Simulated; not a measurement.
# SrTl: the cost of one run

Program: an electronic-structure code. Level of theory: DFT PBEsol, scalar-relativistic, plane waves, PAW. These are calculated values, not measurements.

**1. The structure to begin with**

The structure is cubic, space group Pm-3m (No. 221). The conventional cell has a = 4.032 Å, b = 4.032 Å, c = 4.032 Å, α = 90.00°, β = 90.00°, γ = 90.00°. Sr (site symmetry m-3m) is surrounded by 8 Tl at 3.49 Å. Tl (site symmetry m-3m) has 8 Sr at 3.49 Å in its first shell of neighbours.

As a file:

```cif
data_structure
_symmetry_space_group_name_H-M 'P 1'
_symmetry_Int_Tables_number 1
_cell_length_a 4.0320
_cell_length_b 4.0320
_cell_length_c 4.0320
_cell_angle_alpha 90.000
_cell_angle_beta 90.000
_cell_angle_gamma 90.000
_cell_volume 65.55
loop_
_atom_site_label
_atom_site_type_symbol
_atom_site_fract_x
_atom_site_fract_y
_atom_site_fract_z
_atom_site_occupancy
Sr1 Sr 0.00000 0.00000 0.00000 1
Tl1 Tl 0.50000 0.50000 0.50000 1
```

The cell is taken as given, not relaxed at this level.

**2. The reference cell**

Reference values: F = -14788.8399 eV; pressure -0.32 GPa; largest force 0.000 eV/Å; gap on the mesh none (metal). It was computed beforehand with the settings of the runs below.

**3. The scan: an energy map of one atom**

Atom 2 (Tl) is moved by p along (0.000, 1.000, 0.000) and q along (0.000, 0.000, 1.000) (Å), all else fixed; its images in the other cells move with it. Points alike by symmetry are run once.

**4. At p = -0.600, q = -0.600**

input.yaml

```yaml
crystal:
  lattice:
    - [4.032, 0.0, 0.0]
    - [0.0, 4.032, 0.0]
    - [0.0, 0.0, 4.032]
  atoms:
    - { symbol: Sr, position: [0.0, 0.0, 0.0] }
    - { symbol: Tl, position: [0.5, 0.3511904762, 0.3511904762] }
basis:
  ecutwfc: 420
kpoints:
  mp_grid: { grid: [12, 12, 12] }
hamiltonian:
  xc: pbesol
scf:
  occupations: { method: gaussian, width: 0.15 }
output:
  forces: true
  stress: true
  eigenvalues: true
```

Launch:

```
$ dft run input.yaml --threads 1 --pin off --max-ram 2560MiB --backend cpu --events-out ev --progress --plain --runs-dir out
```

Q: Estimate wall time and peak memory on 1 thread of Arm Neoverse V1, shared host.

About 33 s, with a peak of 0.57 GiB.
